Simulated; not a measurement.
# ScAs (rocksalt): how the settings move a single-point run

How sensitive is a single-point run of ScAs (rocksalt) to its settings? A reference run comes first, then three runs with altered input.

Computed with an electronic-structure code (reference: DFT PBE, scalar-relativistic, plane waves, PAW, unless a step's input says otherwise).

### Step 1. Starting point

Symmetry: Fm-3m, No. 225, cubic system. Conventional cell: a = 5.487 Å, b = 5.487 Å, c = 5.487 Å, α = 90.00°, β = 90.00°, γ = 90.00°. Around Sc (site symmetry m-3m) lie 6 As at 2.74 Å. As (site symmetry m-3m) is surrounded by 6 Sc at 2.74 Å.

Structure file:

```cif
data_structure
_symmetry_space_group_name_H-M 'P 1'
_symmetry_Int_Tables_number 1
_cell_length_a 3.8799
_cell_length_b 3.8799
_cell_length_c 3.8799
_cell_angle_alpha 60.000
_cell_angle_beta 60.000
_cell_angle_gamma 60.000
_cell_volume 41.30
loop_
_atom_site_label
_atom_site_type_symbol
_atom_site_fract_x
_atom_site_fract_y
_atom_site_fract_z
_atom_site_occupancy
Sc1 Sc 0.50000 0.50000 0.50000 1
As1 As 0.00000 0.00000 0.00000 1
```

### Step 2. Reference

input.yaml reads:

```yaml
crystal:
  lattice:
    - [0.0, 2.7435020133, 2.7435020133]
    - [2.7435020133, 0.0, 2.7435020133]
    - [2.7435020133, 2.7435020133, 0.0]
  atoms:
    - { symbol: Sc, position: [0.5, 0.5, 0.5] }
    - { symbol: As, position: [0.0, 0.0, 0.0] }
basis:
  ecutwfc: 420
  ecutrho_ratio: 4
kpoints:
  mp_grid: { grid: [8, 8, 8] }
hamiltonian:
  xc: pbe
scf:
  occupations: { method: gaussian, width: 0.05 }
output:
  forces: true
  stress: true
  eigenvalues: true
```

The run is started by

```console
> dft run input.yaml --threads 4 --pin off --max-ram 8192MiB --backend cpu --events-out ev --progress --plain --runs-dir out
```

The main lines of its log:

```text
[...]
Basis set: ecut = 420 eV, 869 PW (Γ), exchange–correlation on 54×54×54 points (8 copies of the dense FFT grid, shifted against one another)
[...]
k-points: 29 of 512
[...]
SCF iter   1: F=—  HF=-6994.708064 eV  |F-HF|=—  |Δ(HF+E_count)|=         —  Δρ=8.09e-4  dr2=2.50e-4  ethr=1.77e-3  ⟨swp⟩=4.9  Hψ=2055  notcnv=0
preconditioner: auto → none  [insulator: Δε(μ)=0.199 eV  Ē_g=6.765 eV  σ=0.050 eV  W_gap=0.50  n_scr=14 (ndim 8)  ℏωp=16.3 eV  f_vac=0.000  D(μ)=0.53/eV (n_scr^D=0)  ε∞_Penn≈6.8]
SCF iter   2: F=—  HF=-6994.707630 eV  |F-HF|=—  |Δ(HF+E_count)|=   4.34e-4  Δρ=3.89e-4  dr2=2.74e-5  ethr=9.63e-7  ⟨swp⟩=2.0  Hψ=931  notcnv=0
[...]
SCF iter   5: F=-6994.707666 eV  HF=-6994.707666 eV  |F-HF|=1.58e-10  |Δ(HF+E_count)|=   1.34e-7  Δρ=2.24e-6  dr2=1.18e-9  ethr=2.70e-10  ⟨swp⟩=2.0  Hψ=610  notcnv=0
SCF iter   6: F=-6994.707666 eV  HF=-6994.707666 eV  |F-HF|=4.55e-12  |Δ(HF+E_count)|=  8.39e-10  Δρ=2.80e-7  dr2=1.35e-11  ethr=4.52e-12  ⟨swp⟩=1.1  Hψ=1462  notcnv=0
[...]
SCF converged after 6 iterations
Free energy (F): -6994.707666 eV
[...]
E sigma→0 (E₀):  -6994.707335 eV
[...]
Fermi energy:    10.868687 eV
[...]
  P = ⅓ Tr σ = -0.1244 GPa (-1.244 kbar)
[...]
```

Run time: 0.53 s. Hardware: 4 threads of Arm Neoverse V1, shared host; peak memory 0.33 GiB.

### Step 3. Changing settings: symmetry.detect false

input.yaml: that of step 2 with these lines changed.

```diff
@@ -8,2 +8,3 @@
     - { symbol: As, position: [0.0, 0.0, 0.0] }
+  symmetry: { detect: false }
 basis:
@@ -20,2 +21 @@
   stress: true
-  eigenvalues: true
```

The run is started by

```console
> dft run input.yaml --threads 4 --pin off --max-ram 8192MiB --backend cpu --events-out ev --progress --plain --runs-dir out
```

Output, shortened:

```text
Warning: RAYON_NUM_THREADS=4 ignored (pool sized by the plan → 4); use --threads N
[...]
Pseudopotentials: kind: paw
Pseudopotential: Sc, paw, valence charge 11, recommended cutoff 420 eV (normal), Sc.paw
Pseudopotential: As, paw, valence charge 15, recommended cutoff 420 eV (normal), As.paw
Functional definition: PBE
[...]
Crystal: 2 atoms, lattice volume = 41.300 Å³
Basis set: ecut = 420 eV, 869 PW (Γ), exchange–correlation on 54×54×54 points (8 copies of the dense FFT grid, shifted against one another)
Bands: 17, of which v1, the nominal top of the filled ones, is band 13 counted from 1 (12 counted from 0)
Symmetry: 1 space group operations
k-points: 260 of 512 (time reversal used)
[...]
SCF iter   1: F=—  HF=-6994.707999 eV  |F-HF|=—  |Δ(HF+E_count)|=         —  Δρ=8.04e-4  dr2=2.43e-4  ethr=1.77e-3  ⟨swp⟩=5.0  Hψ=18454  notcnv=0
[...]
SCF iter   6: F=-6994.707666 eV  HF=-6994.707666 eV  |F-HF|=7.28e-12  |Δ(HF+E_count)|=   1.11e-9  Δρ=3.01e-7  dr2=1.27e-11  ethr=4.16e-12  ⟨swp⟩=1.0  Hψ=13005  notcnv=0
[...]
SCF converged after 6 iterations
Free energy (F): -6994.707666 eV
[...]
E sigma→0 (E₀):  -6994.707335 eV
Entropy (-TS):   -0.000662 eV (-0.331 meV/atom)
Fermi energy:    10.868688 eV
[...]
--- Forces (eV/Å), atoms counted from 1 ---
  atom   1  Sc     0.00000001    -0.00000002     0.00000001
  atom   2  As     0.00000001     0.00000000    -0.00000001
[...]
--- Stress (GPa, compression-positive) ---
       -0.124378      -0.000000       0.000000
       -0.000000      -0.124381      -0.000000
        0.000000      -0.000000      -0.124384
  P = ⅓ Tr σ = -0.1244 GPa (-1.244 kbar)
```

Run time: 4 s. Hardware: 4 threads of Arm Neoverse V1, shared host; peak memory 0.49 GiB.

Energy and cycle count are those of the reference, so the change (use of symmetry) left the result and the number of cycles as they were.

### Step 4. Variant: preconditioner ldos

input.yaml: that of step 2 with these lines changed.

```diff
@@ -17,2 +17,3 @@
   occupations: { method: gaussian, width: 0.05 }
+  mixing: { preconditioner: ldos }
 output:
@@ -20,2 +21 @@
   stress: true
-  eigenvalues: true
```

The run is started by

```console
> dft run input.yaml --threads 4 --pin off --max-ram 8192MiB --backend cpu --events-out ev --progress --plain --runs-dir out
```

Output, shortened:

```text
Warning: RAYON_NUM_THREADS=4 ignored (pool sized by the plan → 4); use --threads N
[...]
[... 4 set-up lines as earlier in the session ...]
[...]
Crystal: 2 atoms, lattice volume = 41.300 Å³
Basis set: ecut = 420 eV, 869 PW (Γ), exchange–correlation on 54×54×54 points (8 copies of the dense FFT grid, shifted against one another)
Bands: 17, of which v1, the nominal top of the filled ones, is band 13 counted from 1 (12 counted from 0)
Symmetry: 48 space group operations
Space group: Fm-3m (ITA 225), of the structure as read, at distance tolerance 3.5e-5 Å
k-points: 29 of 512
[...]
SCF iter   1: F=—  HF=-6994.708064 eV  |F-HF|=—  |Δ(HF+E_count)|=         —  Δρ=8.09e-4  dr2=2.50e-4  ethr=1.77e-3  ⟨swp⟩=4.9  Hψ=2055  notcnv=0
[...]
SCF iter   6: F=-6994.707666 eV  HF=-6994.707666 eV  |F-HF|=2.40e-10  |Δ(HF+E_count)|=   1.78e-9  Δρ=4.78e-7  dr2=1.08e-10  ethr=4.73e-11  ⟨swp⟩=1.9  Hψ=1466  notcnv=0
[...]
SCF converged after 6 iterations
Free energy (F): -6994.707666 eV
[...]
E sigma→0 (E₀):  -6994.707335 eV
Entropy (-TS):   -0.000662 eV (-0.331 meV/atom)
Fermi energy:    10.868683 eV
[...]
--- Forces (eV/Å), atoms counted from 1 ---
  atom   1  Sc     0.00000000    -0.00000000     0.00000000
  atom   2  As    -0.00000000     0.00000000    -0.00000000
[...]
--- Stress (GPa, compression-positive) ---
       -0.124387       0.000000      -0.000000
        0.000000      -0.124387      -0.000000
        0.000000      -0.000000      -0.124387
  P = ⅓ Tr σ = -0.1244 GPa (-1.244 kbar)
```

Wall time 0.55 s (4 threads of Arm Neoverse V1, shared host); peak memory 0.32 GiB.

Energy and cycle count are those of the reference, so the change (mixing) left the result and the number of cycles as they were.

### Step 5. Changed: occupations.method tetrahedron_uncorrected, width left out

input.yaml: that of step 2 with these lines changed.

```diff
@@ -16,3 +16,3 @@
 scf:
-  occupations: { method: gaussian, width: 0.05 }
+  occupations: { method: tetrahedron_uncorrected }
 output:
@@ -20,2 +20 @@
   stress: true
-  eigenvalues: true
```

The run is started by

```console
> dft run input.yaml --threads 4 --pin off --max-ram 8192MiB --backend cpu --events-out ev --progress --plain --runs-dir out
```

Output, shortened:

```text
Warning: RAYON_NUM_THREADS=4 ignored (pool sized by the plan → 4); use --threads N
[...]
[... 4 set-up lines as earlier in the session ...]
[...]
Crystal: 2 atoms, lattice volume = 41.300 Å³
Basis set: ecut = 420 eV, 869 PW (Γ), exchange–correlation on 54×54×54 points (8 copies of the dense FFT grid, shifted against one another)
Bands: 17, of which v1, the nominal top of the filled ones, is band 13 counted from 1 (12 counted from 0)
[... 2 set-up lines as earlier in the session ...]
k-points: 29 of 512
[...]
SCF iter   1: F=—  HF=-6994.692105 eV  |F-HF|=—  |Δ(HF+E_count)|=         —  Δρ=1.19e-3  dr2=8.92e-4  ethr=1.77e-3  ⟨swp⟩=5.2  Hψ=2071  notcnv=0
[...]
SCF iter   6: F=-6994.691565 eV  HF=-6994.691565 eV  |F-HF|=1.21e-8  |Δ(HF+E_count)|=   1.81e-7  Δρ=7.04e-6  dr2=1.45e-8  ethr=3.85e-10  ⟨swp⟩=4.0  Hψ=1485  notcnv=0
[...]
SCF converged after 6 iterations
Free energy (F): -6994.691565 eV
[...]
E sigma→0 (E₀):  -6994.691565 eV
Entropy (-TS):   -0.000078 eV (-0.039 meV/atom)
Fermi energy:    10.933677 eV
[...]
--- Forces (eV/Å), atoms counted from 1 ---
  atom   1  Sc     0.00000000    -0.00000000    -0.00000000
  atom   2  As     0.00000000    -0.00000000     0.00000000
[...]
--- Stress (GPa, compression-positive) ---
        0.061832       0.000000       0.000000
        0.000000       0.061832       0.000000
        0.000000       0.000000       0.061832
  P = ⅓ Tr σ = 0.0618 GPa (0.618 kbar)
--- Band table (eV; the first three rows and the last of 29) ---
  k-point 0: bands = ["-38.7155", "-23.6905", "-23.6905", "-23.6746", "-23.6746", "-23.6746", "-17.3103", "-17.3103", "-17.3103", "-0.6695", "11.8189", "11.8189", "11.8189", "11.9036", "11.9036", "11.9036", "12.3110"]
[...]
```

It took 0.53 s on 4 threads of Arm Neoverse V1, shared host; peak memory 0.33 GiB.

Changing the smearing moves the energy by +7.9 meV/atom (σ→0 values).

### Step 6. Comparison

```tsv
run	ending	energy change	pressure (GPa)	gap (eV)	force (eV/Å)	cycles	time
reference	converged	0	-0.1	0.00	0.00	6	0.53 s
1: symmetry.detect false	converged	0.0 meV/atom	-0.1	0.00	0.00	6	4 s
2: preconditioner ldos	converged	0.0 meV/atom	-0.1	0.00	0.00	6	0.55 s
3: occupations.method tetrahedron_uncorrected, width left out	converged	+7.9 meV/atom (σ→0)	0.1	0.00	0.00	6	0.53 s
```

Residual by cycle in the longest SCF loop of each run; runs are numbered as in the table. The quantity is the density residual dr2, in eV.

```tsv
cycle	reference	run 1	run 2	run 3
1	2.5e-4	2.4e-4	2.5e-4	8.9e-4
2	2.7e-5	2.9e-5	9.9e-5	1.6e-4
3	2.4e-6	2.1e-6	1.0e-5	3.3e-5
4	7.0e-8	7.0e-8	3.0e-7	2.6e-6
5	1.2e-9	1.1e-9	1.2e-8	3.8e-7
6	1.4e-11	1.3e-11	1.1e-10	1.5e-8
```

What this shows: Of the variants the dearest is «symmetry.detect false» (4 s), the cheapest «occupations.method tetrahedron_uncorrected, width left out» (0.53 s), on a shared host.
